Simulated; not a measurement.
**CH4AlClO2: rigid torsion scan**

Computed with an electronic-structure code, driven from Python. Level of theory: r2SCAN0/def2-SVP.

## (1) The system

Bond lengths: O1–C2 1.425 Å, C2–Al3 2.021 Å, Al3–O4 1.774 Å, Al3–Cl5 2.198 Å, O1–H6 1.043 Å, C2–H7 1.109 Å, C2–H8 1.113 Å, O4–H9 1.010 Å. Angles: O1–C2–Al3 113.2°, O1–C2–H7 105.3°, O1–C2–H8 108.1°, Al3–C2–H7 109.5°, Al3–C2–H8 110.7°, H7–C2–H8 110.0°, C2–O1–H6 103.2°, C2–Al3–O4 118.0°, C2–Al3–Cl5 119.2°, O4–Al3–Cl5 122.6°, Al3–O4–H9 110.6°.

The script holds or builds the structure itself.

## (2) The code

Contents of torsion_ch4alclo2.py:

```python
"""Rigid torsion scan of CH4AlClO2."""

import dft as az
from ase import Atoms

atoms = Atoms(["O", "C", "Al", "O", "Cl", "H", "H", "H", "H"], positions=[
    (1.9197, 0.0055, -0.1494),
    (0.7089, -0.6879, -0.4377),
    (-0.9453, 0.3563, 0.0707),
    (-1.9769, -0.2922, 1.3601),
    (-1.3242, 2.2979, -0.8863),
    (1.941, 0.7576, -0.8715),
    (0.7558, -1.6197, 0.161),
    (0.7007, -0.9336, -1.5228),
    (-1.6913, 0.0698, 2.2587),
])

# start the scan from a relaxed geometry
first = (
    az.Crystal.molecule_from_ase(atoms).calculation()
    .basis(gaussian="def2-SVP")  # the orbital basis, by name
    .functional("r2scan0")
    .relax(force_tolerance=0.02, max_steps=80)
)
atoms.positions = first.run().report["positions_ang"]

start = atoms.get_dihedral(0, 1, 2, 3)
energies = {}
for turn in range(0, 360, 30):
    turned = atoms.copy()
    turned.set_dihedral(0, 1, 2, 3, start + turn, indices=[2, 3, 4, 8])
    calculation = (
        az.Crystal.molecule_from_ase(turned).calculation()
        .basis(gaussian="def2-SVP")  # the orbital basis, by name
        .functional("r2scan0")
    )
    energies[round((start + turn) % 360)] = calculation.run().report["free_energy_ev"]
floor = min(energies.values())
print("dihedral O0-C1-Al2-O3 (deg)   E - E(min) (eV)")
for angle, e in sorted(energies.items()):
    print(f"{angle:8d} {(e - floor):14.3f}  " + "#" * int(30 * (e - floor) / max(max(energies.values()) - floor, 1e-9)))
```

## (3) The input behind the calls

The package turns the script's settings into the engine's input (first run):

```yaml
crystal:
  periodic: [false, false, false]
  atoms:
    - { symbol: O, position_ang: [1.9197, 0.0055, -0.1494] }
    - { symbol: C, position_ang: [0.7089, -0.6879, -0.4377] }
    - { symbol: Al, position_ang: [-0.9453, 0.3563, 0.0707] }
    - { symbol: O, position_ang: [-1.9769, -0.2922, 1.3601] }
    - { symbol: Cl, position_ang: [-1.3242, 2.2979, -0.8863] }
    - { symbol: H, position_ang: [1.941, 0.7576, -0.8715] }
    - { symbol: H, position_ang: [0.7558, -1.6197, 0.161] }
    - { symbol: H, position_ang: [0.7007, -0.9336, -1.5228] }
    - { symbol: H, position_ang: [-1.6913, 0.0698, 2.2587] }
basis:
  gaussian:
    orbitals: def2-SVP
hamiltonian:
  xc: r2scan0
relax:
  f_tol: 0.02
  max_steps: 80
```

## (4) Running it

Started as:

```sh
$ python torsion_ch4alclo2.py
```

What time and memory should one allow on 1 thread of Arm Neoverse V1, shared host?

About 4.2 min, with a peak of 0.3 GiB.
